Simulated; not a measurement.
# Hf3N2: one candidate structure, part 2 of 3

Where does Hf3N2 go from the start given, Mg3P2 type (Pn-3m, No. 224)?

DFT PBE, scalar-relativistic, plane waves, PAW. The steps go on from the part before.

## 3. Coarse relaxation

Contents of input.yaml:

```yaml
crystal:
  lattice:
    - [5.2819920163, 0.0, 0.0]
    - [0.0, 5.2819920163, 0.0]
    - [0.0, 0.0, 5.2819920163]
  atoms:
    - { symbol: Hf, position: [0.0, 0.5, 0.5] }
    - { symbol: Hf, position: [0.0, 0.5, 0.0] }
    - { symbol: Hf, position: [0.5, 0.0, 0.5] }
    - { symbol: Hf, position: [0.0, 0.0, 0.5] }
    - { symbol: Hf, position: [0.5, 0.0, 0.0] }
    - { symbol: Hf, position: [0.5, 0.5, 0.0] }
    - { symbol: "N", position: [0.25, 0.25, 0.25] }
    - { symbol: "N", position: [0.25, 0.75, 0.75] }
    - { symbol: "N", position: [0.75, 0.75, 0.25] }
    - { symbol: "N", position: [0.75, 0.25, 0.75] }
basis:
  ecutwfc: 420
kpoints:
  mp_grid: { grid: [4, 4, 4] }
hamiltonian:
  xc: pbe
scf:
  occupations: { method: gaussian, width: 0.1 }
  lower_state_search: "off"
output:
  forces: true
  stress: true
  eigenvalues: true
relax:
  adjacent_minimum: "off"
  f_tol: 0.04
  max_steps: 70
  cell: { stress_tol: 0.4 }
```

Command:

```
$ dft run input.yaml --threads 1 --pin off --max-ram 2560MiB --backend cpu --events-out ev --progress --plain --runs-dir out
```

Log:

```text
Warning: RAYON_NUM_THREADS=1 ignored (pool sized by the plan → 1); use --threads N
Engine: dft, x86_64-unknown-linux-gnu
Pseudopotentials: kind: paw
Pseudopotential: Hf, paw, valence charge 26, recommended cutoff 420 eV (normal), Hf.paw
Pseudopotential: N, paw, valence charge 5, recommended cutoff 420 eV (normal), N.paw
Functional definition: PBE
  parameter kappa = 0.804
  parameter beta = 0.06672455060314922
  exchange = pbe_x(kappa = kappa, mu = beta*pi^2/3)
  correlation = pbe_c(beta = beta)
Crystal: 10 atoms, lattice volume = 147.365 Å³
Basis set: ecut = 420 eV, 2897 PW (Γ), exchange–correlation on 72×72×72 points (8 copies of the dense FFT grid, shifted against one another)
Bands: 106, of which v1, the nominal top of the filled ones, is band 88 counted from 1 (87 counted from 0)
Symmetry: 48 space group operations
Space group: Pn-3m (ITA 224), of the structure as read, at distance tolerance 5.3e-5 Å
k-points: 10 of 64
Non-local potential: Hf, projectors of the file, l = 0: 3, l = 1: 2, l = 2: 2, l = 3: 3
Non-local potential: N, projectors of the file, l = 0: 2, l = 1: 2, l = 2: 1
PAW form: soft (Blöchl's): semilocal exchange-correlation on the pseudo side does not see the compensation charge
PAW one-centre angular grid: Hf, 590 points (default); XC on 64 Gauss nodes
PAW one-centre angular grid: N, 110 points (default); XC on 64 Gauss nodes
Initial density: superposition of atomic densities (neutral atoms: chi_scale 0, normalization atom), corrected by the library's trained network
Initial wavefunctions: pseudopotential atomic-orbital guess
Functional: x = pbe(κ = 0.804, μ = 0.2195149727645171), c = pbe(β = 0.06672455060314922)
SCF iter   1: F=—  HF=-95867.124985 eV  |F-HF|=—  |Δ(HF+E_count)|=         —  Δρ=8.57e-3  dr2=7.28e-2  ethr=1.77e-3  ⟨swp⟩=4.9  Hψ=3176  notcnv=0  defer=24
preconditioner: auto → LDOS  [insulator: Δε(μ)=0.131 eV  Ē_g=17.422 eV  σ=0.100 eV  W_gap=0.64  n_scr=56 (ndim 8)  ℏωp=39.2 eV  f_vac=0.036  D(μ)=3.00/eV (n_scr^D=18)  ε∞_Penn≈6.1  β→1.0]
SCF iter   2: F=—  HF=-95867.109422 eV  |F-HF|=—  |Δ(HF+E_count)|=   1.56e-2  Δρ=2.80e-3  dr2=9.13e-3  ethr=4.14e-5  ⟨swp⟩=2.0  Hψ=2122  notcnv=0  defer=41
SCF iter   3: F=—  HF=-95867.108210 eV  |F-HF|=—  |Δ(HF+E_count)|=   1.21e-3  Δρ=8.93e-4  dr2=1.44e-3  ethr=5.19e-6  ⟨swp⟩=2.0  Hψ=1813  notcnv=0  defer=41
SCF iter   4: F=—  HF=-95867.108150 eV  |F-HF|=—  |Δ(HF+E_count)|=   6.00e-5  Δρ=4.06e-4  dr2=2.33e-4  ethr=8.21e-7  ⟨swp⟩=2.0  Hψ=1829  notcnv=0  defer=41
SCF iter   5: F=—  HF=-95867.107959 eV  |F-HF|=—  |Δ(HF+E_count)|=   1.91e-4  Δρ=1.23e-4  dr2=2.73e-5  ethr=1.32e-7  ⟨swp⟩=2.0  Hψ=1829  notcnv=0  defer=41
SCF iter   6: F=—  HF=-95867.107988 eV  |F-HF|=—  |Δ(HF+E_count)|=   2.91e-5  Δρ=3.24e-5  dr2=2.08e-6  ethr=1.55e-8  ⟨swp⟩=2.1  Hψ=1557  notcnv=0  defer=41
SCF iter   7: F=-95867.107990 eV  HF=-95867.107990 eV  |F-HF|=8.51e-8  |Δ(HF+E_count)|=   1.61e-6  Δρ=5.97e-6  dr2=7.90e-8  ethr=5.68e-11  ⟨swp⟩=11.6  Hψ=6975  notcnv=0
SCF 1 converged in 7 iterations: F = -95867.107990 eV  dr2 = 7.90e-8
relax step   1: F+E_penalty+E_count = -95867.10798965 eV  Δ(F+E_penalty+E_count) = +0.000e0 eV  max|allowed force component| = 3.536e-18 eV/Å  Δτ_max = 0.0000 Å  P = +12.210 GPa  Ω = 147.365 Å³  (7 SCF iters, dr2 threshold 1.00e-7 eV, accepted)
Crystal: 10 atoms, lattice volume = 161.600 Å³
Basis set: ecut = 420 eV, 3119 PW (Γ), exchange–correlation on 72×72×72 points (8 copies of the dense FFT grid, shifted against one another)
Initial density: handed on by an earlier stage of this run
Initial wavefunctions: those handed on with the density
iter 1 solved again at ethr=7.95e-5 eV; its pass at ethr=3.10e-3 eV (dr2=1.40e-1 eV) is discarded
SCF iter   1: F=—  HF=-95867.449239 eV  |F-HF|=—  |Δ(HF+E_count)|=         —  Δρ=8.34e-3  dr2=1.46e-1  ethr=7.95e-5  ⟨swp⟩=2.0  Hψ=5229  notcnv=0
preconditioner: auto → LDOS  [metal: Δε(μ)=0.021 eV  Ē_g=17.233 eV  σ=0.100 eV  W_gap=0.12  n_scr=56 (ndim 8)  ℏωp=37.4 eV  f_vac=0.068  D(μ)=2.09/eV (n_scr^D=6)  β→1.0]
SCF iter   2: F=—  HF=-95867.426515 eV  |F-HF|=—  |Δ(HF+E_count)|=   2.27e-2  Δρ=7.36e-3  dr2=9.00e-2  ethr=7.95e-5  ⟨swp⟩=2.1  Hψ=2120  notcnv=0
SCF iter   3: F=—  HF=-95867.408590 eV  |F-HF|=—  |Δ(HF+E_count)|=   1.79e-2  Δρ=2.04e-3  dr2=8.34e-3  ethr=5.11e-5  ⟨swp⟩=2.0  Hψ=1870  notcnv=0  defer=4
SCF iter   4: F=—  HF=-95867.406385 eV  |F-HF|=—  |Δ(HF+E_count)|=   2.20e-3  Δρ=3.66e-4  dr2=2.53e-4  ethr=4.74e-6  ⟨swp⟩=2.0  Hψ=1786  notcnv=0  defer=4
SCF iter   5: F=—  HF=-95867.405779 eV  |F-HF|=—  |Δ(HF+E_count)|=   6.06e-4  Δρ=9.11e-5  dr2=1.07e-5  ethr=1.44e-7  ⟨swp⟩=2.0  Hψ=1586  notcnv=0  defer=4
SCF iter   6: F=-95867.405780 eV  HF=-95867.405779 eV  |F-HF|=9.30e-7  |Δ(HF+E_count)|=   1.54e-8  Δρ=2.68e-5  dr2=8.48e-7  ethr=5.68e-10  ⟨swp⟩=9.9  Hψ=6043  notcnv=0
SCF 2 converged in 6 iterations: F = -95867.405780 eV  dr2 = 8.48e-7
relax step   2: F+E_penalty+E_count = -95867.40577992 eV  Δ(F+E_penalty+E_count) = -2.978e-1 eV  max|allowed force component| = 4.590e-18 eV/Å  Δτ_max = 0.0000 Å  P = -3.939 GPa  Ω = 161.600 Å³  energy of the carried Pulay correction = -2.592e-2 eV  (6 SCF iters, dr2 threshold 1.00e-6 eV, accepted)
Crystal: 10 atoms, lattice volume = 157.880 Å³
Basis set: ecut = 420 eV, 3071 PW (Γ), exchange–correlation on 72×72×72 points (8 copies of the dense FFT grid, shifted against one another)
iter 1 solved again at ethr=5.01e-6 eV; its pass at ethr=3.10e-3 eV (dr2=8.82e-3 eV) is discarded
SCF iter   1: F=—  HF=-95867.465872 eV  |F-HF|=—  |Δ(HF+E_count)|=         —  Δρ=1.98e-3  dr2=8.10e-3  ethr=5.01e-6  ⟨swp⟩=2.0  Hψ=4577  notcnv=0
preconditioner: auto → LDOS  [metal: Δε(μ)=0.138 eV  Ē_g=17.254 eV  σ=0.100 eV  W_gap=0.50  n_scr=56 (ndim 8)  ℏωp=37.8 eV  f_vac=0.049  D(μ)=1.48/eV (n_scr^D=6)  β→1.0]
SCF iter   2: F=—  HF=-95867.464807 eV  |F-HF|=—  |Δ(HF+E_count)|=   1.07e-3  Δρ=1.96e-3  dr2=6.41e-3  ethr=4.60e-6  ⟨swp⟩=2.1  Hψ=1939  notcnv=0
SCF iter   3: F=—  HF=-95867.463414 eV  |F-HF|=—  |Δ(HF+E_count)|=   1.39e-3  Δρ=6.18e-4  dr2=7.17e-4  ethr=3.64e-6  ⟨swp⟩=2.0  Hψ=1692  notcnv=0
SCF iter   4: F=—  HF=-95867.462832 eV  |F-HF|=—  |Δ(HF+E_count)|=   5.82e-4  Δρ=1.00e-4  dr2=1.94e-5  ethr=4.08e-7  ⟨swp⟩=2.0  Hψ=1687  notcnv=0
SCF iter   5: F=—  HF=-95867.462832 eV  |F-HF|=—  |Δ(HF+E_count)|=   1.66e-7  Δρ=1.68e-5  dr2=4.27e-7  ethr=5.68e-10  ⟨swp⟩=5.9  Hψ=5335  notcnv=0
SCF iter   6: F=-95867.462832 eV  HF=-95867.462832 eV  |F-HF|=1.76e-8  |Δ(HF+E_count)|=   3.52e-7  Δρ=9.35e-6  dr2=7.36e-8  ethr=2.42e-10  ⟨swp⟩=4.8  Hψ=4098  notcnv=0
SCF 3 converged in 6 iterations: F = -95867.462832 eV  dr2 = 7.36e-8
relax step   3: F+E_penalty+E_count = -95867.46283194 eV  Δ(F+E_penalty+E_count) = -5.705e-2 eV  max|allowed force component| = 3.701e-18 eV/Å  Δτ_max = 0.0000 Å  P = -0.327 GPa  Ω = 157.880 Å³  energy of the carried Pulay correction = -1.938e-2 eV  (6 SCF iters, dr2 threshold 1.00e-6 eV, accepted)
Basis set: ecut = 420 eV, 3071 PW (Γ), exchange–correlation on 80×80×80 points (8 copies of the dense FFT grid, shifted against one another)
Initial wavefunctions: pseudopotential atomic-orbital guess (no wavefunctions were taken with the density)
iter 1 solved again at ethr=1.08e-7 eV; its pass at ethr=3.10e-3 eV (dr2=1.90e-4 eV) is discarded
SCF iter   1: F=—  HF=-95867.487792 eV  |F-HF|=—  |Δ(HF+E_count)|=         —  Δρ=3.30e-4  dr2=3.27e-5  ethr=1.08e-7  ⟨swp⟩=4.4  Hψ=6704  notcnv=0
preconditioner: auto → LDOS  [metal: Δε(μ)=0.123 eV  Ē_g=17.260 eV  σ=0.100 eV  W_gap=0.47  n_scr=56 (ndim 8)  ℏωp=37.8 eV  f_vac=0.051  D(μ)=1.57/eV (n_scr^D=6)  β→1.0]
SCF iter   2: F=—  HF=-95867.487952 eV  |F-HF|=—  |Δ(HF+E_count)|=   1.60e-4  Δρ=2.37e-4  dr2=9.15e-5  ethr=1.86e-8  ⟨swp⟩=2.8  Hψ=2099  notcnv=0
SCF iter   3: F=—  HF=-95867.487910 eV  |F-HF|=—  |Δ(HF+E_count)|=   4.23e-5  Δρ=6.29e-5  dr2=7.90e-6  ethr=1.86e-8  ⟨swp⟩=2.3  Hψ=1993  notcnv=0
SCF iter   4: F=—  HF=-95867.487913 eV  |F-HF|=—  |Δ(HF+E_count)|=   3.52e-6  Δρ=7.62e-6  dr2=1.09e-7  ethr=4.49e-9  ⟨swp⟩=2.2  Hψ=1889  notcnv=0
SCF iter   5: F=—  HF=-95867.487913 eV  |F-HF|=—  |Δ(HF+E_count)|=   2.50e-9  Δρ=1.99e-6  dr2=4.83e-9  ethr=3.64e-12  ⟨swp⟩=6.2  Hψ=5954  notcnv=0
SCF iter   6: F=-95867.487913 eV  HF=-95867.487913 eV  |F-HF|=5.82e-11  |Δ(HF+E_count)|=   3.90e-9  Δρ=3.17e-7  dr2=1.02e-10  ethr=2.75e-12  ⟨swp⟩=5.2  Hψ=4142  notcnv=0
SCF 4 converged in 6 iterations: F = -95867.487913 eV  dr2 = 1.02e-10
relax step   4: F+E_penalty+E_count = -95867.48791333 eV  Δ(F+E_penalty+E_count) = -2.508e-2 eV  max|allowed force component| = 3.773e-18 eV/Å  Δτ_max = 0.0000 Å  P = -0.152 GPa  Ω = 157.880 Å³  stress off target by 1.52e-1 GPa  SCF on the basis re-selected at this cell (its energy is not comparable with the rows above)  (6 SCF iters)
basis re-selected at this cell: Δ(F+E_penalty+E_count) = -2.508e-2 eV, ΔP = +0.176 GPa vs the last step (what re-selecting the basis moved, of the pressure what is left beyond the Pulay correction that the steps carried, after the strain that the cell walked since its last selection, with what the two solves' SCF thresholds leave and, on support functions, any second-order correction that the steps lacked; it is no measure of the basis error at this ecutwfc). The dense FFT grid was sized anew with the basis: this SCF ran on 40×40×40 points, the steps before it on 36×36×36, so part of this shift can come from that change (see relax.cell in the input reference). This SCF's stress stands 1.52e-1 GPa from its target on what of the cell is left free (relax.cell.stress_tol is 4.00e-1 GPa) and its largest allowed force component is 3.77e-18 eV/Å (relax.f_tol is 4.00e-2 eV/Å): within both
SCF converged after 6 iterations
Free energy (F): -95867.487913 eV
Harris-Foulkes:  -95867.487913 eV  (|F-HF|=5.82e-11)
Internal energy: -95867.480063 eV  (E = F + TS)
E sigma→0 (E₀):  -95867.483988 eV
Entropy (-TS):   -0.007850 eV (-0.785 meV/atom)
Fermi energy:    18.562570 eV
--- Per-component energies (eV) ---
  E_band       = 191.660627
  E_kinetic    = 3076.942355
  E_local      = -34386.953016  (includes V_loc(G=0)·N_el)
  E_nonlocal   = -7283.871967
  E_hartree    = 16115.704290
  E_xc         = -2043.669915
  E_vxc        = -1907.850036  (∫ρ·V_xc dr)
  E_paw        = -42073.629070  (= ΣΔE_a)
  E_vpaw       = 8461.984412  (= ΣTr[D̂ρ^β])
  E_aug_tail   = 0.000357  (compensation charges beyond the density's cutoff)
  E_ewald      = -29272.003097
  E_smearing   = -0.007850  (= −TS)
  E_closure    = 0.000000  (closes the sum)
  Σ components = -95867.487913   (vs F -95867.487913, Δ=0.00e0)
--- Forces (eV/Å), atoms counted from 1 ---
  atom   1  Hf    -0.00000000    -0.00000000     0.00000000
  atom   2  Hf    -0.00000000    -0.00000000    -0.00000000
  atom   3  Hf     0.00000000     0.00000000     0.00000000
  atom   4  Hf     0.00000000     0.00000000     0.00000000
  atom   5  Hf     0.00000000     0.00000000    -0.00000000
  atom   6  Hf    -0.00000000    -0.00000000    -0.00000000
  atom   7  N     -0.00000000    -0.00000000     0.00000000
  atom   8  N     -0.00000000    -0.00000000     0.00000000
  atom   9  N     -0.00000000     0.00000000     0.00000000
  atom  10  N     -0.00000000    -0.00000000    -0.00000000
  max |Σ_I F_I| component: 4.34e-19 eV/Å
--- Stress (GPa, compression-positive) ---
       -0.151527       0.000000      -0.000000
        0.000000      -0.151527       0.000000
       -0.000000       0.000000      -0.151527
  P = ⅓ Tr σ = -0.1515 GPa (-1.515 kbar)
--- Band table (eV; the first three rows and the last of 10) ---
  k-point 0: bands = ["-43.4082", "-43.3323", "-43.3323", "-43.1892", "-43.1892", "-43.1217", "-12.9629", "-12.9629", "-12.9629", "-12.8715", "-12.8715", "-12.8715", "-12.1204", "-12.1204", "-12.1204", "-12.0604", "-12.0604", "-12.0604", "-11.1582", "-11.1582", "-11.1582", "-11.1545", "-11.1545", "-11.1545", "3.1811", "4.0938", "4.0938", "4.0938", "6.6956", "6.6956", "6.6956", "6.7073", "6.7073", "6.7073", "6.7169", "6.7169", "6.7169", "6.7234", "6.7234", "6.7234", "6.7351", "6.7351", "6.7491", "6.7491", "6.7491", "6.7493", "6.7493", "6.7493", "6.7586", "6.7586", "6.7586", "6.7962", "6.7962", "6.8018", "6.8063", "6.8063", "6.8063", "6.8150", "6.8434", "6.8434", "6.8434", "6.8673", "6.8673", "6.8673", "6.9095", "6.9095", "6.9095", "6.9260", "6.9260", "6.9260", "12.0609", "12.0609", "13.0203", "13.0226", "13.0226", "13.0226", "14.8622", "14.8622", "14.8622", "15.5894", "15.5894", "15.5894", "16.4555", "16.4555", "16.6175", "16.6175", "16.6175", "16.6375", "17.1276", "18.0699", "20.1984", "20.1984", "22.2444", "22.2444", "22.4334", "22.4334", "22.4334", "22.5151", "22.5151", "22.5151", "22.7648", "22.7648", "22.7648", "23.0807", "24.3800", "24.3800"]
  k-point 1: bands = ["-43.3943", "-43.3404", "-43.3116", "-43.2104", "-43.1824", "-43.1348", "-12.9473", "-12.9473", "-12.8752", "-12.8752", "-12.7428", "-12.6422", "-12.1349", "-12.1202", "-12.1202", "-12.0719", "-12.0719", "-12.0478", "-11.4338", "-11.4230", "-11.1599", "-11.1599", "-11.1568", "-11.1568", "3.3386", "3.9816", "4.1034", "4.1034", "6.6983", "6.6994", "6.6994", "6.7083", "6.7083", "6.7137", "6.7199", "6.7199", "6.7211", "6.7227", "6.7259", "6.7259", "6.7267", "6.7446", "6.7446", "6.7475", "6.7475", "6.7544", "6.7553", "6.7553", "6.7635", "6.7635", "6.7789", "6.7879", "6.7958", "6.7962", "6.8010", "6.8010", "6.8071", "6.8184", "6.8389", "6.8389", "6.8448", "6.8605", "6.8605", "6.8690", "6.8868", "6.9055", "6.9076", "6.9076", "6.9195", "6.9195", "12.0329", "12.5294", "12.6300", "13.2591", "13.2736", "13.2736", "14.4408", "14.5795", "14.5795", "15.0213", "15.4679", "15.4679", "16.7847", "16.9837", "16.9855", "16.9855", "17.0349", "17.3294", "17.5923", "18.6830", "20.1023", "20.2154", "21.5803", "21.5803", "21.8829", "22.0650", "22.0650", "22.0683", "22.2023", "22.4111", "22.4602", "22.5320", "22.9031", "23.0109", "23.0109", "24.6454"]
  k-point 2: bands = ["-43.3644", "-43.3644", "-43.2612", "-43.2612", "-43.1618", "-43.1618", "-12.9269", "-12.9269", "-12.8836", "-12.8836", "-12.2741", "-12.2741", "-12.1172", "-12.1172", "-12.0862", "-12.0862", "-12.0608", "-12.0608", "-11.9250", "-11.9250", "-11.1616", "-11.1616", "-11.1592", "-11.1592", "3.6825", "3.6825", "4.1130", "4.1130", "6.7002", "6.7002", "6.7044", "6.7044", "6.7131", "6.7131", "6.7193", "6.7193", "6.7321", "6.7321", "6.7328", "6.7328", "6.7398", "6.7398", "6.7442", "6.7442", "6.7589", "6.7589", "6.7666", "6.7666", "6.7702", "6.7702", "6.7783", "6.7783", "6.7800", "6.7800", "6.7922", "6.7922", "6.8178", "6.8178", "6.8399", "6.8399", "6.8478", "6.8478", "6.8571", "6.8571", "6.8787", "6.8787", "6.9076", "6.9076", "6.9125", "6.9125", "12.1498", "12.1498", "13.5284", "13.5284", "13.7789", "13.7789", "14.0162", "14.0162", "14.0452", "14.0452", "15.3994", "15.3994", "17.2998", "17.2998", "17.3356", "17.3356", "17.4904", "17.4904", "19.4720", "19.4720", "20.3441", "20.3441", "21.0900", "21.0900", "21.2516", "21.2516", "21.3683", "21.3683", "21.9789", "21.9789", "22.0032", "22.0032", "22.5345", "22.5345", "23.0377", "23.0377"]
  k-point 9: bands = ["-43.2632", "-43.2632", "-43.2632", "-43.2631", "-43.2631", "-43.2631", "-12.2509", "-12.1702", "-12.1394", "-12.1394", "-12.1394", "-12.0921", "-12.0921", "-12.0921", "-12.0811", "-12.0811", "-12.0549", "-12.0549", "-12.0477", "-12.0477", "-12.0477", "-12.0203", "-12.0203", "-12.0203", "3.9339", "3.9339", "3.9339", "4.0382", "6.7181", "6.7181", "6.7250", "6.7323", "6.7323", "6.7323", "6.7380", "6.7380", "6.7423", "6.7423", "6.7423", "6.7482", "6.7482", "6.7482", "6.7490", "6.7490", "6.7490", "6.7571", "6.7571", "6.7571", "6.7798", "6.7798", "6.7819", "6.7819", "6.7825", "6.8048", "6.8062", "6.8073", "6.8073", "6.8073", "6.8195", "6.8195", "6.8195", "6.8325", "6.8325", "6.8325", "6.8349", "6.8349", "6.8349", "6.8677", "6.8677", "6.8677", "13.0762", "13.0762", "13.0762", "13.8324", "13.8324", "13.8324", "13.9598", "13.9598", "14.0765", "14.8396", "14.8396", "14.8396", "18.5290", "19.2935", "19.2935", "19.2935", "19.5539", "19.5539", "19.5539", "19.8287", "19.8287", "19.8287", "19.9577", "19.9577", "21.0753", "21.0753", "21.0753", "21.4364", "21.4364", "21.4364", "21.5948", "21.7599", "21.7599", "21.7599", "22.1976", "22.1976"]
--- Relaxed structure (3 steps of the walk, 3 accepted, 1 SCFs on fresh bases) ---
  F+E_penalty+E_count = -95867.48791333 eV   max|allowed force component| = 3.773e-18 eV/Å   (the final SCF, on the basis selected at the relaxed cell)
  cell:  # Å, volume = 157.8799 Å³
    - [5.404750003291209, -2.1064858766735392e-33, 6.4197664812907865e-34]
    - [-2.1064858766735392e-33, 5.404750003291209, 0.0]
    - [6.4197664812907865e-34, 6.419766481290786e-35, 5.404750003291209]
  atoms:
    - { symbol: Hf, position: [-5.396451539702653e-34, 0.49999999999999994, 0.49999999999999994] }
    - { symbol: Hf, position: [-5.348262578168336e-35, 0.49999999999999994, -1.0738892274119122e-33] }
    - { symbol: Hf, position: [0.49999999999999994, 1.94330518376323e-34, 0.49999999999999994] }
    - { symbol: Hf, position: [-1.5071513141939974e-34, 1.4875278135864343e-34, 0.49999999999999994] }
    - { symbol: Hf, position: [0.49999999999999994, -9.432848273564754e-35, 1.3080994496710434e-33] }
    - { symbol: Hf, position: [0.49999999999999994, 0.49999999999999994, -5.4657083354053e-35] }
    - { symbol: N, position: [0.24999999999999997, 0.24999999999999997, 0.24999999999999997] }
    - { symbol: N, position: [0.24999999999999997, 0.7499999999999999, 0.7499999999999999] }
    - { symbol: N, position: [0.7499999999999999, 0.7499999999999999, 0.24999999999999997] }
    - { symbol: N, position: [0.7499999999999999, 0.24999999999999997, 0.7499999999999999] }
```

Run time: 72 s. Hardware: 1 thread of Intel Xeon Platinum 8488C (Sapphire Rapids), shared host; peak memory 0.54 GiB.

Relaxation path:

```
step  E - E(step 1) (eV/cell)  largest force component (eV/Å)  pressure (GPa)  volume (Å³)
   1                   0.0000                          0.0000           12.21       147.36
   2                  -0.2978                          0.0000           -3.94       161.60
   3                  -0.3548                          0.0000           -0.33       157.88
   4                  -0.3799                          0.0000           -0.15       157.88
```

Step 1 is the start. Step 4 repeats the geometry before it on a plane-wave basis chosen anew for that cell, so its energy need not be comparable with the rows above.

|  | before | after | change |
| --- | --- | --- | --- |
| a (Å) | 5.282 | 5.405 | +2.3 % |
| b (Å) | 5.282 | 5.405 | +2.3 % |
| c (Å) | 5.282 | 5.405 | +2.3 % |
| volume (Å³/atom) | 14.74 | 15.79 | +7.1 % |
| shortest distance (Å) | 2.287 | 2.340 | +2.3 % |
| space group (0.01 Å) | Pn-3m | Pn-3m | same |

Forces and stress were held to the start's 48 operations: a distortion of lower symmetry was not tested.

(Continued in part 3 of 3.)
